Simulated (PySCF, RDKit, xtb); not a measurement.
# Solving ZnSiH4O, step by step, part 2 of 3

Task: start from the formula ZnSiH4O, draw up candidate structures, narrow them down in stages, and characterise the one that lies lowest at 298.15 K.

xtb, the unnamed code and PySCF; isolated molecules. The steps go on from the part before.

**10. Density, orbitals and dipole (PBE0/def2-TZVPD)**

Input file geometry.xyz:

```xyz
7

O      0.134423     0.190268     0.507856
Si    -1.151663     1.176865     0.343387
Zn     1.537337    -0.878198     0.685471
H     -0.838739     2.334034    -0.553580
H     -1.583085     1.733106     1.664726
H     -2.321581     0.451801    -0.245640
H      2.736804    -1.792498     0.837698
```

Input file job.py:

```python
from pyscf import gto, dft

mol = gto.Mole()
mol.atom = 'geometry.xyz'
mol.verbose = 3
mol.basis = 'def2-tzvpd'
mol.spin = 0
mol.max_memory = 3720
mol.build()

myscf = dft.RKS(mol)
myscf.xc = 'pbe0'
myscf = myscf.density_fit(auxbasis='def2-universal-jkfit')
myscf.grids.level = 3
myscf.max_cycle = 100
myscf.conv_tol = 1e-09
myscf.kernel()
if not myscf.converged:
    myscf = myscf.newton().run(myscf.mo_coeff, myscf.mo_occ)

energy = myscf.e_tot
print('E(%s) = %.9f' % ('PBE0', energy))
grad = myscf.nuc_grad_method().kernel()
dip = myscf.dip_moment()
pop, q = myscf.mulliken_pop()
```

Command:

```console
OMP_NUM_THREADS=2 python job.py
```

Output:

```text
converged SCF energy = -2146.14698968091
E(PBE0) = -2146.146989681
--------------- DFRKS gradients ---------------
         x                y                z
0 O     0.0045266929    -0.0034737875     0.0005951133
1 Si    -0.0064428443     0.0049219830    -0.0008258919
2 Zn     0.0037848428    -0.0028834340     0.0004742473
3 H    -0.0002704936     0.0019793805    -0.0012180124
4 H    -0.0012114310     0.0012201564     0.0015882772
5 H    -0.0021471713    -0.0004038981    -0.0008298937
6 H     0.0017322830    -0.0013234791     0.0002227437
----------------------------------------------
Dipole moment(X, Y, Z, Debye):  1.44398, -1.10014,  0.18254
 ** Mulliken pop  **
pop of  0 O 1s            0.79182
pop of  0 O 2s            1.17918
pop of  0 O 3s            0.56042
pop of  0 O 4s            0.92804
pop of  0 O 5s            0.29086
pop of  0 O 6s           -0.25647
pop of  0 O 2px           0.60416
pop of  0 O 2py           0.62764
pop of  0 O 2pz           0.65970
pop of  0 O 3px           0.66033
pop of  0 O 3py           0.67358
pop of  0 O 3pz           0.69180
pop of  0 O 4px           0.12224
pop of  0 O 4py           0.23591
pop of  0 O 4pz           0.39098
pop of  0 O 5px          -0.09411
pop of  0 O 5py          -0.04636
pop of  0 O 5pz           0.01992
pop of  0 O 3dxy          0.00020
pop of  0 O 3dyz          0.00004
pop of  0 O 3dz^2         0.00007
pop of  0 O 3dxz          0.00007
pop of  0 O 3dx2-y2       0.00011
pop of  0 O 4dxy          0.00246
pop of  0 O 4dyz          0.00093
pop of  0 O 4dz^2         0.00086
pop of  0 O 4dxz          0.00133
pop of  0 O 4dx2-y2       0.00205
pop of  0 O 5dxy         -0.01536
pop of  0 O 5dyz          0.00033
pop of  0 O 5dz^2        -0.00546
pop of  0 O 5dxz         -0.00064
pop of  0 O 5dx2-y2      -0.00168
pop of  0 O 4f-3          0.00034
pop of  0 O 4f-2          0.00020
pop of  0 O 4f-1          0.00009
pop of  0 O 4f+0          0.00012
pop of  0 O 4f+1          0.00014
pop of  0 O 4f+2          0.00003
pop of  0 O 4f+3          0.00030
pop of  1 Si 1s           2.00481
pop of  1 Si 2s           0.57224
pop of  1 Si 3s           1.39330
pop of  1 Si 4s           0.87760
pop of  1 Si 5s           0.48405
pop of  1 Si 6s           0.00711
pop of  1 Si 2px          1.37539
pop of  1 Si 2py          1.37630
pop of  1 Si 2pz          1.37757
pop of  1 Si 3px          0.56251
pop of  1 Si 3py          0.56217
pop of  1 Si 3pz          0.56170
pop of  1 Si 4px          0.19296
pop of  1 Si 4py          0.19678
pop of  1 Si 4pz          0.20212
pop of  1 Si 5px          0.41223
pop of  1 Si 5py          0.45025
pop of  1 Si 5pz          0.50320
pop of  1 Si 6px          0.09244
pop of  1 Si 6py          0.11185
pop of  1 Si 6pz          0.13852
pop of  1 Si 3dxy         0.05102
pop of  1 Si 3dyz         0.04679
pop of  1 Si 3dz^2        0.02452
pop of  1 Si 3dxz         0.03668
pop of  1 Si 3dx2-y2      0.04413
pop of  1 Si 4dxy         0.03998
pop of  1 Si 4dyz         0.07452
pop of  1 Si 4dz^2        0.01822
pop of  1 Si 4dxz         0.06834
pop of  1 Si 4dx2-y2      0.09045
pop of  1 Si 5dxy         0.00943
pop of  1 Si 5dyz         0.00644
pop of  1 Si 5dz^2        0.00425
pop of  1 Si 5dxz         0.00769
pop of  1 Si 5dx2-y2      0.01067
pop of  1 Si 4f-3         0.00861
pop of  1 Si 4f-2         0.01156
pop of  1 Si 4f-1         0.00462
pop of  1 Si 4f+0         0.00741
pop of  1 Si 4f+1         0.00476
pop of  1 Si 4f+2         0.00303
pop of  1 Si 4f+3         0.01578
pop of  2 Zn 1s           1.99966
pop of  2 Zn 2s           2.00100
pop of  2 Zn 3s           1.19651
pop of  2 Zn 4s           0.77742
pop of  2 Zn 5s           0.96822
pop of  2 Zn 6s           0.48507
pop of  2 Zn 2px          1.99519
pop of  2 Zn 2py          1.99516
pop of  2 Zn 2pz          1.99512
pop of  2 Zn 3px          1.60746
pop of  2 Zn 3py          1.60220
pop of  2 Zn 3pz          1.59510
pop of  2 Zn 4px          0.40508
pop of  2 Zn 4py          0.40607
pop of  2 Zn 4pz          0.40741
pop of  2 Zn 5px          0.24079
pop of  2 Zn 5py          0.15641
pop of  2 Zn 5pz          0.04288
pop of  2 Zn 6px          0.05007
pop of  2 Zn 6py          0.02862
pop of  2 Zn 6pz         -0.00011
pop of  2 Zn 7px         -0.00402
pop of  2 Zn 7py         -0.00151
pop of  2 Zn 7pz          0.00184
pop of  2 Zn 3dxy         1.06454
pop of  2 Zn 3dyz         1.09320
pop of  2 Zn 3dz^2        1.08321
pop of  2 Zn 3dxz         1.09338
pop of  2 Zn 3dx2-y2      1.09261
pop of  2 Zn 4dxy         0.63511
pop of  2 Zn 4dyz         0.65108
pop of  2 Zn 4dz^2        0.64655
pop of  2 Zn 4dxz         0.65005
pop of  2 Zn 4dx2-y2      0.64819
pop of  2 Zn 5dxy         0.26382
pop of  2 Zn 5dyz         0.24479
pop of  2 Zn 5dz^2        0.24955
pop of  2 Zn 5dxz         0.24671
pop of  2 Zn 5dx2-y2      0.24980
pop of  2 Zn 6dxy         0.02927
pop of  2 Zn 6dyz         0.00644
pop of  2 Zn 6dz^2        0.01807
pop of  2 Zn 6dxz         0.00274
pop of  2 Zn 6dx2-y2     -0.00136
pop of  2 Zn 4f-3         0.00006
pop of  2 Zn 4f-2         0.00002
pop of  2 Zn 4f-1         0.00002
pop of  2 Zn 4f+0         0.00001
pop of  2 Zn 4f+1         0.00003
pop of  2 Zn 4f+2         0.00000
pop of  2 Zn 4f+3         0.00003
pop of  3 H 1s            0.24382
pop of  3 H 2s            0.54808
pop of  3 H 3s            0.23114
pop of  3 H 2px           0.00079
pop of  3 H 2py           0.00425
pop of  3 H 2pz           0.00289
pop of  3 H 3px           0.00064
pop of  3 H 3py           0.00575
pop of  3 H 3pz           0.00501
pop of  4 H 1s            0.24382
pop of  4 H 2s            0.54807
pop of  4 H 3s            0.23106
pop of  4 H 2px           0.00117
pop of  4 H 2py           0.00157
pop of  4 H 2pz           0.00519
pop of  4 H 3px           0.00313
pop of  4 H 3py           0.00435
pop of  4 H 3pz           0.00390
pop of  5 H 1s            0.24382
pop of  5 H 2s            0.54807
pop of  5 H 3s            0.23098
pop of  5 H 2px           0.00428
pop of  5 H 2py           0.00191
pop of  5 H 2pz           0.00173
pop of  5 H 3px           0.00540
pop of  5 H 3py           0.00101
pop of  5 H 3pz           0.00495
pop of  6 H 1s            0.21934
pop of  6 H 2s            0.53452
pop of  6 H 3s            0.13970
pop of  6 H 2px           0.00394
pop of  6 H 2py           0.00267
pop of  6 H 2pz           0.00097
pop of  6 H 3px          -0.01071
pop of  6 H 3py          -0.00639
pop of  6 H 3pz          -0.00059
 ** Mulliken atomic charges  **
charge of    0O =     -0.02618
charge of    1Si =     -0.04400
charge of    2Zn =      0.08043
charge of    3H =     -0.04237
charge of    4H =     -0.04226
charge of    5H =     -0.04217
charge of    6H =      0.11655
```

Wall time 23 s (2 threads of Arm Neoverse V1, shared host); peak memory 1.5 GiB.

**11. Electronic excitations (TD-B3LYP/def2-SVPD)**

An in-house driver calls PySCF's response routines at TD-B3LYP/def2-SVPD; it has no typed input.

Output:

```text
coarse grid: 28920 points
cycle   1  E = -2146.0611723653  dE = -2.487e-01  |g| = 1.013e+00  |ddm| = 3.046e+00
cycle   2  E = -2144.9219992303  dE =  1.139e+00  |g| = 2.494e+00  |ddm| = 3.333e+00
cycle   3  E = -2146.2236287463  dE = -1.302e+00  |g| = 3.054e-01  |ddm| = 2.221e+00
cycle   4  E = -2146.2362987398  dE = -1.267e-02  |g| = 1.822e-01  |ddm| = 5.960e-01
cycle   5  E = -2146.2405009155  dE = -4.202e-03  |g| = 2.130e-02  |ddm| = 2.483e-01
cycle   6  E = -2146.2406419343  dE = -1.410e-04  |g| = 3.757e-03  |ddm| = 3.839e-02
cycle   7  E = -2146.2406449272  dE = -2.993e-06  |g| = 6.406e-04  |ddm| = 5.189e-03
final grid: 57664 points
cycle   8  E = -2146.2406226996  dE = -1.759e-08  |g| = 7.011e-04  |ddm| = 2.180e-03
cycle   9  E = -2146.2406224874  dE =  2.122e-07  |g| = 1.262e-03  |ddm| = 1.635e-03
cycle  10  E = -2146.2406227976  dE = -3.102e-07  |g| = 1.608e-04  |ddm| = 9.859e-04
cycle  11  E = -2146.2406228031  dE = -5.467e-09  |g| = 1.405e-05  |ddm| = 1.759e-04
cycle  12  E = -2146.2406228031  dE = -3.001e-11  |g| = 5.135e-06  |ddm| = 2.566e-05
converged SCF energy = -2146.2406228031

Static polarisability (au): isotropic 56.521, principal 48.814 48.817 71.932

Singlet excitations
state   eV       nm        f      main configurations
  1   6.0152    206.1   0.00930   H->L 0.94
  2   6.0157    206.1   0.00935   H-1->L 0.94
  3   6.2679    197.8   0.00000   H->L+2 0.46, H-1->L+1 0.45
  4   6.2881    197.2   0.00097   H->L+1 0.36, H-1->L+2 0.36, H-1->L+1 0.13
  5   6.2883    197.2   0.00102   H-1->L+1 0.37, H->L+2 0.36, H-1->L+2 0.13
  6   6.6295    187.0   0.11118   H-1->L+2 0.45, H->L+1 0.45
  7   7.8119    158.7   0.00109   H->L+3 0.73, H-2->L+1 0.17
  8   7.8121    158.7   0.00111   H-1->L+3 0.73, H-2->L+2 0.17

Triplet excitations (Tamm-Dancoff, eV): 5.7459 5.7463 6.0897
```

Wall time 6 s (2 threads of Arm Neoverse V1, shared host); peak memory 0.38 GiB.

The roots found:

```csv
excited state,energy (eV),strength
1,6.015,0.0093
2,6.016,0.0094
3,6.268,0.0000
4,6.288,0.0010
5,6.288,0.0010
6,6.630,0.1112
7,7.812,0.0011
8,7.812,0.0011
```

**12. NMR shieldings (GIAO PBE0/pcSseg-1)**

An in-house driver calls PySCF's response routines at GIAO PBE0/pcSseg-1; it has no typed input.

Output:

```text
coarse grid: 28920 points
cycle   1  E = -2145.6934021410  dE = -2.965e-01  |g| = 1.279e+00  |ddm| = 2.552e+00
cycle   2  E = -2145.0318628194  dE =  6.615e-01  |g| = 2.526e+00  |ddm| = 2.227e+00
cycle   3  E = -2145.8807343355  dE = -8.489e-01  |g| = 1.648e-01  |ddm| = 1.733e+00
cycle   4  E = -2145.8816513229  dE = -9.170e-04  |g| = 1.850e-01  |ddm| = 2.214e-01
cycle   5  E = -2145.8856218846  dE = -3.971e-03  |g| = 1.144e-02  |ddm| = 9.033e-02
cycle   6  E = -2145.8856509441  dE = -2.906e-05  |g| = 2.411e-03  |ddm| = 1.467e-02
cycle   7  E = -2145.8856520163  dE = -1.072e-06  |g| = 4.860e-04  |ddm| = 2.737e-03
final grid: 57664 points
cycle   8  E = -2145.8856493889  dE = -7.321e-09  |g| = 7.059e-04  |ddm| = 9.064e-04
cycle   9  E = -2145.8856492992  dE =  8.969e-08  |g| = 1.372e-03  |ddm| = 8.726e-04
cycle  10  E = -2145.8856494385  dE = -1.392e-07  |g| = 8.064e-05  |ddm| = 4.532e-04
cycle  11  E = -2145.8856494398  dE = -1.264e-09  |g| = 1.440e-05  |ddm| = 7.913e-05
cycle  12  E = -2145.8856494398  dE = -2.592e-11  |g| = 4.034e-06  |ddm| = 1.036e-05
converged SCF energy = -2145.8856494398

GIAO shielding tensors (ppm)
atom      isotropic    diamagn.    paramagn.     s11        s22        s33       span
  0 O      333.944     392.540     -58.596    331.959    334.904    334.968      3.009
  1 Si     394.835     877.667    -482.832    346.857    346.914    490.734    143.877
  2 Zn    1787.725    2521.046    -733.321   1426.702   1426.734   2509.738   1083.036
  3 H       26.123      28.235      -2.112     22.853     24.251     31.265      8.412
  4 H       26.123      27.814      -1.691     22.854     24.251     31.265      8.411
  5 H       26.124      28.420      -2.296     22.855     24.250     31.266      8.411
  6 H       27.614      27.237       0.378     20.816     20.816     41.210     20.394
```

It took 4.2 s on 2 threads of Arm Neoverse V1, shared host; peak memory 0.54 GiB.

Isotropic shieldings, averaged over atoms that the bond graph makes equivalent (absolute, not shifts):

```csv
atoms,shielding (ppm)
O1,333.9
Si2,394.8
Zn3,1787.7
"H4, H5, H6",26.12
H7,27.61
```

**13. The cation at the same geometry (PBE0/def2-TZVPD)**

Input file run.py:

```python
from pyscf import gto, dft

molecule = gto.M(
    atom=[
    ('O', (0.134423, 0.190268, 0.507856)),
    ('Si', (-1.151663, 1.176865, 0.343387)),
    ('Zn', (1.537337, -0.878198, 0.685471)),
    ('H', (-0.838739, 2.334034, -0.553580)),
    ('H', (-1.583085, 1.733106, 1.664726)),
    ('H', (-2.321581, 0.451801, -0.245640)),
    ('H', (2.736804, -1.792498, 0.837698)),
],
    spin=1,
    verbose=3,
    max_memory=3720,
    charge=1,
    basis='def2-tzvpd',
)

mf = dft.UKS(molecule, xc='pbe0')
mf = mf.density_fit(auxbasis='def2-universal-jkfit')
mf.max_cycle = 100
mf.conv_tol = 1e-09
mf.grids.level = 3
mf.kernel()
if not mf.converged:
    mf = mf.newton().run(mf.mo_coeff, mf.mo_occ)
for _ in range(3):
    mo, _, stable, _ = mf.stability(return_status=True)
    if stable:
        break
    mf.kernel(mf.make_rdm1(mo, mf.mo_occ))

energy = mf.e_tot
print('E = %.10f Eh' % energy)
```

Command:

```console
OMP_NUM_THREADS=2 python run.py
```

Output:

```text
WARN: HOMO -0.335215772526252 >= LUMO -0.335215772526253

WARN: HOMO -0.354105058673333 >= LUMO -0.354103809561969

converged SCF energy = -2145.76901132273  <S^2> = 0.76183354  2S+1 = 2.0117987
<class 'pyscf.df.df_jk.DFUKS'> wavefunction is stable in the internal stability analysis
E = -2145.7690113227 Eh
```

It took 4.1 min on 2 threads of Arm Neoverse V1, shared host; peak memory 0.74 GiB.

**14. The anion at the same geometry (PBE0/def2-TZVPD)**

Input file input.py:

```python
from pyscf import gto, dft

mol = gto.M(
    atom=[
    ('O', (0.134423, 0.190268, 0.507856)),
    ('Si', (-1.151663, 1.176865, 0.343387)),
    ('Zn', (1.537337, -0.878198, 0.685471)),
    ('H', (-0.838739, 2.334034, -0.553580)),
    ('H', (-1.583085, 1.733106, 1.664726)),
    ('H', (-2.321581, 0.451801, -0.245640)),
    ('H', (2.736804, -1.792498, 0.837698)),
],
    spin=1,
    charge=-1,
    verbose=3,
    max_memory=3720,
    basis='def2-tzvpd',
)

mf = dft.UKS(mol, xc='pbe0')
mf = mf.density_fit(auxbasis='def2-universal-jkfit')
mf.max_cycle = 100
mf.conv_tol = 1e-09
mf.grids.level = 3
mf.kernel()
if not mf.converged:
    mf = mf.newton().run(mf.mo_coeff, mf.mo_occ)
for _ in range(3):
    mo, _, stable, _ = mf.stability(return_status=True)
    if stable:
        break
    mf.kernel(mf.make_rdm1(mo, mf.mo_occ))

etot = mf.e_tot
print('Final energy', etot)
```

Command:

```console
OMP_NUM_THREADS=2 python input.py
```

Output:

```text
WARN: HOMO -0.0655153530771457 >= LUMO -0.065515353077167

converged SCF energy = -2146.12402663151  <S^2> = 0.75043424  2S+1 = 2.0004342
<class 'pyscf.df.df_jk.DFUKS'> wavefunction has an internal instability
converged SCF energy = -2146.1324272774  <S^2> = 0.75074632  2S+1 = 2.0007462
<class 'pyscf.df.df_jk.DFUKS'> wavefunction has an internal instability
converged SCF energy = -2146.13242833319  <S^2> = 0.75074636  2S+1 = 2.0007462
<class 'pyscf.df.df_jk.DFUKS'> wavefunction has an internal instability
converged SCF energy = -2146.13242727979  <S^2> = 0.75074648  2S+1 = 2.0007463
Final energy -2146.1324272797947
```

It took 12 min on 2 threads of Arm Neoverse V1, shared host; peak memory 0.74 GiB.

(Part 2 of 3 ends here.)
